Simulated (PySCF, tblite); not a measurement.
# C₄H₆ClFSi− (doublet): geometry, infrared bands and EPR parameters

Aim: predict the infrared bands and EPR parameters of C₄H₆ClFSi− (doublet) (`F[C-]1C[SiH2]C[C]1Cl`).

Computed with tblite 0.8.0 and PySCF 2.14.0, with density-fitted response routines of our own, on a single molecule in the gas phase. Atoms are numbered from 0 throughout.

## (1) Starting geometry

13 atoms, charge -1, multiplicity 2; geometry from: force field or distance geometry start.

Bonds of the start (Å): F0–C1 1.36, C1–C2 1.49, C2–Si3 1.91, Si3–C4 1.90, C4–C5 1.50, C5–Cl6 1.71, C5–C1 1.43, C2–H7 1.09, C2–H8 1.10, Si3–H9 1.48, Si3–H10 1.49, C4–H11 1.10, C4–H12 1.10.

## (2) Geometry optimisation with GFN2-xTB

Job settings and geometry (Å):

```
{"job": {"kind": "relax", "xc": "GFN2-xTB", "basis": "xTB"}, "charge": -1, "multiplicity": 2}
F      1.341900    -2.261900    -0.773100
C      0.658000    -1.151700    -0.401000
C     -0.781800    -1.200500    -0.030400
Si    -1.229700     0.601800     0.413000
C      0.515500     1.296000     0.125900
C      1.323100     0.113900    -0.316100
Cl     2.977900     0.316900    -0.693200
H     -0.952400    -1.860700     0.819500
H     -1.381000    -1.540800    -0.884600
H     -2.229700     1.174600    -0.511400
H     -1.634900     0.718500     1.845100
H      0.481000     2.059100    -0.661800
H      0.907800     1.735200     1.050400
```

Run with:

```sh
OMP_NUM_THREADS=1 python probes_run.py task.json out
```

This one command runs all jobs of the session in turn.

Standard output:

```text
step      E/eV     max force
  0    -618.48106    2.958
  1    -618.61838    1.041
  2    -618.64638    0.498
  3    -618.66546    0.345
  4    -618.67990    0.418
  5    -618.69602    0.352
  6    -618.71633    0.652
  7    -618.73708    0.970
  8    -618.76853    0.848
  9    -618.85006    1.022
 10    -618.92867    2.049
 11    -619.04162    1.094
 12    -619.09519    0.953
 13    -619.22368    0.802
 14    -619.24833    0.525
 15    -619.28848    0.354
 16    -619.29534    0.256
 17    -619.30661    0.195
 18    -619.31087    0.234
 19    -619.31527    0.186
 20    -619.31811    0.181
 21    -619.32183    0.199
 22    -619.32575    0.223
 23    -619.32982    0.192
 24    -619.33311    0.144
 25    -619.33543    0.149
 26    -619.33719    0.117
 27    -619.33864    0.107
 28    -619.33968    0.116
 29    -619.34043    0.078
 30    -619.34101    0.057
 31    -619.34150    0.057
 32    -619.34197    0.078
 33    -619.34245    0.079
 34    -619.34286    0.070
 35    -619.34318    0.048
 36    -619.34344    0.052
 37    -619.34374    0.056
 38    -619.34412    0.063
 39    -619.34462    0.077
 40    -619.34525    0.077
 41    -619.34603    0.077
 42    -619.34685    0.066
 43    -619.34758    0.064
 44    -619.34814    0.061
 45    -619.34871    0.064
 46    -619.34952    0.094
 47    -619.35056    0.113
 48    -619.35147    0.084
 49    -619.35193    0.048
 50    -619.35216    0.048
 51    -619.35245    0.058
 52    -619.35303    0.091
 53    -619.35389    0.110
 54    -619.35473    0.077
 55    -619.35523    0.050
 56    -619.35554    0.046
 57    -619.35592    0.084
 58    -619.35668    0.128
 59    -619.35789    0.139
 60    -619.35906    0.097
 61    -619.35975    0.073
 62    -619.36016    0.051
 63    -619.36041    0.051
 64    -619.36069    0.036
 65    -619.36090    0.039
 66    -619.36105    0.044
 67    -619.36121    0.040
 68    -619.36143    0.036
 69    -619.36165    0.035
 70    -619.36180    0.026
 71    -619.36187    0.022
 72    -619.36193    0.020
 73    -619.36200    0.016
 74    -619.36207    0.014
 75    -619.36211    0.014
 76    -619.36214    0.015
 77    -619.36217    0.015
 78    -619.36221    0.013
 79    -619.36225    0.016
 80    -619.36230    0.018
 81    -619.36235    0.017
 82    -619.36241    0.018
 83    -619.36249    0.018
 84    -619.36258    0.021
 85    -619.36266    0.025
 86    -619.36272    0.025
 87    -619.36278    0.022
 88    -619.36287    0.018
 89    -619.36296    0.022
 90    -619.36305    0.022
 91    -619.36314    0.022
 92    -619.36325    0.023
 93    -619.36337    0.020
 94    -619.36349    0.022
 95    -619.36356    0.022
 96    -619.36361    0.021
 97    -619.36368    0.017
 98    -619.36378    0.018
 99    -619.36385    0.011
100    -619.36387    0.004
```

Relaxation path: (not every step is listed)

```
step  energy from step 0 (eV)  largest force (eV/Å)
   0                   0.0000                2.9582
   1                  -0.1373                1.0415
   2                  -0.1653                0.4978
   3                  -0.1844                0.3448
   4                  -0.1988                0.4181
   5                  -0.2150                0.3520
   6                  -0.2353                0.6521
   7                  -0.2560                0.9703
   8                  -0.2875                0.8478
  16                  -0.8143                0.2561
  24                  -0.8521                0.1442
  32                  -0.8609                0.0778
  40                  -0.8642                0.0767
  48                  -0.8704                0.0836
  56                  -0.8745                0.0461
  64                  -0.8796                0.0355
  72                  -0.8809                0.0195
  80                  -0.8812                0.0176
  88                  -0.8818                0.0185
  95                  -0.8825                0.0223
  96                  -0.8826                0.0211
  97                  -0.8826                0.0172
  98                  -0.8827                0.0182
  99                  -0.8828                0.0110
 100                  -0.8828                0.0036
```

Distances of close pairs at the start and the end, largest changes first:

```
   bond  before (Å)  after (Å)  change (Å)
 C5–Cl6       1.709      2.295      +0.586
  C1–C5       1.432      1.314      -0.119
  C1–C2       1.488      1.527      +0.040
 Si3–C4       1.900      1.927      +0.027
Si3–H10       1.493      1.470      -0.023
  F0–C1       1.356      1.375      +0.019
  C4–C5       1.498      1.480      -0.018
 C2–Si3       1.909      1.896      -0.013
```

The final coordinates are the input of the step that follows.

## (3) Infrared spectrum with GFN2-xTB

Job settings and geometry (Å):

```
{"job": {"kind": "ir", "xc": "GFN2-xTB", "basis": "xTB"}, "charge": -1, "multiplicity": 2}
F      1.166366    -2.250298    -0.913012
C      0.623955    -1.053697    -0.508788
C     -0.820325    -1.181172    -0.028404
Si    -1.232164     0.590647     0.506938
C      0.465442     1.294159    -0.073751
C      1.219045     0.116186    -0.559720
Cl     3.429748     0.301938     0.028379
H     -0.877874    -1.922165     0.775192
H     -1.452580    -1.554674    -0.840793
H     -2.395046     1.141074    -0.212926
H     -1.510568     0.703860     1.946074
H      0.364256     2.036207    -0.870970
H      1.015356     1.778421     0.734052
```

Standard output:

```text
mode    cm-1     km/mol
  1      57.1      4.66
  2      97.7      4.90
  3     101.5      1.69
  4     175.2     37.05
  5     288.5     30.24
  6     361.7     24.45
  7     390.9      8.06
  8     409.3     35.61
  9     436.0     23.02
 10     505.5     12.60
 11     548.9     28.56
 12     592.4    127.83
 13     693.5     19.81
 14     754.3     11.57
 15     776.6     79.37
 16     781.1     13.74
 17     793.9    206.22
 18     834.8    177.50
 19    1031.1     85.37
 20    1058.1      7.37
 21    1073.7     69.29
 22    1089.0     31.70
 23    1170.2      2.37
 24    1183.8     40.74
 25    1466.3      0.41
 26    1478.0      3.94
 27    1695.3     35.75
 28    2145.2    536.73
 29    2185.0    288.67
 30    2897.8     79.45
 31    2922.8     72.09
 32    2929.7     80.09
 33    2976.4     26.04
```

The strongest bands and the atoms that carry them (share of the mass-weighted mode):

```
cm⁻¹  km/mol                                atoms
 592   127.8                    H9 47 %, H10 37 %
 794   206.2                    H10 36 %, H9 29 %
 835   177.5  C5 25 %, C2 25 %, H9 15 %, H10 12 %
1031    85.4            C1 47 %, C5 16 %, C2 15 %
2145   536.7                              H9 91 %
2185   288.7                             H10 91 %
2898    79.5                     H8 51 %, H7 40 %
2930    80.1                     H7 53 %, H8 43 %
```

## (4) g tensor and hyperfine couplings: B3LYP/pcH-1

Same as in step 3 but for these lines:

```diff
@@ -1,2 +1,2 @@
-{"job": {"kind": "ir", "xc": "GFN2-xTB", "basis": "xTB"}, "charge": -1, "multiplicity": 2}
+{"job": {"kind": "epr", "basis": "pcH-1"}, "charge": -1, "multiplicity": 2}
 F      1.166366    -2.250298    -0.913012
```

Level: UKS B3LYP, pcH-1 on C Cl F H Si, non-relativistic, mean-field spin-orbit, GIAO.

Standard output:

```text
UKS, coarse grid
  cycle   1  E = -1005.44817309  |g| = 5.04e-01
  cycle   2  E = -1005.29350683  |g| = 7.40e-01
  cycle   3  E = -1005.56712178  |g| = 1.32e-01
  cycle   4  E = -1005.57328041  |g| = 8.28e-02
  cycle   5  E = -1005.57656297  |g| = 1.88e-02
  cycle   6  E = -1005.57674083  |g| = 9.00e-03
  cycle   7  E = -1005.57678625  |g| = 2.20e-03
  cycle   8  E = -1005.57679283  |g| = 1.36e-03
  cycle   9  E = -1005.57679422  |g| = 5.66e-04
UKS, final grid
  cycle   1  E = -1005.57684648  |g| = 7.33e-04
  cycle   2  E = -1005.57684620  |g| = 1.23e-03
  cycle   3  E = -1005.57684689  |g| = 1.45e-04
  cycle   4  E = -1005.57684693  |g| = 1.44e-04
  cycle   5  E = -1005.57684696  |g| = 7.09e-05
  cycle   6  E = -1005.57684697  |g| = 1.19e-05
E = -1005.57684697 Eh   <S^2> = 0.7551 (exact 0.7500)
g shifts (ppm)      1          2          3
  rmc          -240       -240       -240
  gc             11         27         11
  oz_so        -206       5970       8297
  total        -435       5758       8069
hyperfine (MHz)  atom isotope    a_iso     a_fc   dipolar eigenvalues
    0   19F      76.67      76.48    -39.48    -17.11     56.59
    1   13C       0.80       0.78    -13.59     -5.56     19.15
    2   13C      38.28      38.29     -2.36     -1.97      4.33
    3  29Si     -98.56     -98.65     -9.81      4.28      5.53
    4   13C       6.67       6.66     -2.96     -1.08      4.05
    5   13C     524.50     524.64    -49.71    -44.35     94.06
    6  35Cl     133.27     131.38    -56.20    -56.13    112.32
    7    1H      14.64      14.64     -2.25     -1.01      3.26
    8    1H      -5.39      -5.39     -2.16     -1.71      3.87
    9    1H       0.63       0.63     -1.31     -0.74      2.06
   10    1H       6.49       6.48     -1.48     -0.75      2.23
   11    1H      11.65      11.65     -4.62     -3.43      8.04
   12    1H       9.38       9.38     -4.43     -2.73      7.16
```

Run time: 91 s. Hardware: 1 thread of Arm Neoverse V1, shared host; peak memory 0.92 GiB.

Principal g values 2.00188, 2.00808, 2.01039; g(iso) = 2.00678, against 2.00232 for a free electron.

Hyperfine couplings; where a row names several nuclei, a(iso) is their mean (it holds for fast rotation or exchange) and the dipolar term the largest among them:

```
  nuclei  isotope  a(iso) (MHz)  a(iso) (G, at g = 2.0023)  largest dipolar term (MHz)
      C5      13C         524.5                      187.2                        94.1
     Cl6     35Cl         133.3                       47.6                       112.3
     Si3     29Si         -98.6                      -35.2                        -9.8
      F0      19F          76.7                       27.4                        56.6
      C2      13C          38.3                       13.7                         4.3
H11, H12       1H          10.5                        3.8                         8.0
      C4      13C           6.7                        2.4                         4.0
  H7, H8       1H           4.6                        1.6                         3.9
 H9, H10       1H           3.6                        1.3                         2.2
      C1      13C           0.8                        0.3                        19.1
```

Mulliken spin populations:

F0 0.01; C1 0.01; C2 0.02; Si3 0.08; C4 -0.04; C5 0.60; Cl6 0.29; H7 0.01; H8 -0.01; H9 0.00; H10 0.01; H11 0.00; H12 0.00

In first order the couplings over 0.8 MHz of 35Cl, 19F, 1H give 216 distinct lines over 183.4 G, if the averaged nuclei exchange fast; the same motion can average rows kept apart here too.

Orbitals, density, ELF and potential are computed afterwards from the orbital file.

ELF in a plane through or near 5 of the atoms.

Values, 10 rows by 14 columns:
```
0.00 0.00 0.00 0.00 0.00 0.00 0.00 0.00 0.00 0.00 0.00 0.00 0.00 0.00
0.00 0.00 0.00 0.00 0.00 0.00 0.00 0.00 0.00 0.00 0.00 0.00 0.00 0.00
0.00 0.00 0.00 0.02 0.11 0.06 0.03 0.05 0.07 0.03 0.00 0.00 0.00 0.00
0.00 0.00 0.00 0.40 0.91 0.74 0.52 0.50 0.67 0.14 0.01 0.10 0.01 0.00
0.00 0.00 0.01 0.30 0.88 0.19 0.13 0.53 0.67 0.13 0.48 0.72 0.38 0.02
0.00 0.00 0.00 0.01 0.13 0.82 0.78 0.32 0.51 0.82 0.74 0.87 0.60 0.07
0.00 0.00 0.00 0.01 0.34 0.87 0.42 0.18 0.43 0.07 0.39 0.65 0.31 0.01
0.00 0.00 0.00 0.00 0.08 0.26 0.04 0.79 0.56 0.48 0.00 0.02 0.00 0.00
0.00 0.00 0.00 0.00 0.00 0.00 0.00 0.41 0.42 0.09 0.00 0.00 0.00 0.00
0.00 0.00 0.00 0.00 0.00 0.00 0.00 0.00 0.00 0.00 0.00 0.00 0.00 0.00
```
The map spans 12.0 Å across and 10.3 Å up, centred on the molecule. Atoms in the plane (x, y in Å): F0 (0.9, -2.5), C1 (0.5, -1.2), C2 (-1.0, -1.0), C4 (0.7, 1.2), C5 (1.3, -0.2).

On the surface of density 0.002 e/bohr³ the electrostatic potential runs from -6.08 V near Cl6 to -2.34 V near H9.

The spin density lies nearest to C5 49 %; Cl6 30 %; C1 6 %.

## (5) Summary of results

| quantity | value |
| --- | --- |
| strongest single infrared mode (GFN2-xTB) | 2145 cm⁻¹, 537 km/mol |
| zero-point energy (GFN2-xTB) | 51.3 kcal/mol |
| g(iso) (B3LYP) | 2.00678 |
| ⟨S²⟩ | 0.755 (exact 0.75) |
| largest a(iso) (averaged by class) | 13C on C5, 524.5 MHz |

Relaxing lowered the energy by 0.883 eV in 100 steps; the close pair that moved most is C5–Cl6, from 1.709 to 2.295 Å. The frame itself reshapes: C5···Cl6 goes from 1.71 to 2.30 Å. All 33 modes are real, so the xTB geometry is a minimum. The strongest single mode, at 2145 cm⁻¹, moves mainly H9. Unscaled tight-binding wavenumbers are off by several per cent, some by more. Its intensities can rank the bands wrongly. C5 carries the largest spin population, 0.60 e. The isotropic g lies 4.5 ppt above the free-electron value. The records flag this anion as possibly unbound in the gas phase, so the basis may hold the extra electron. The conformer search found further structures of the same energy, which may be mirror or relabelled copies of this one.
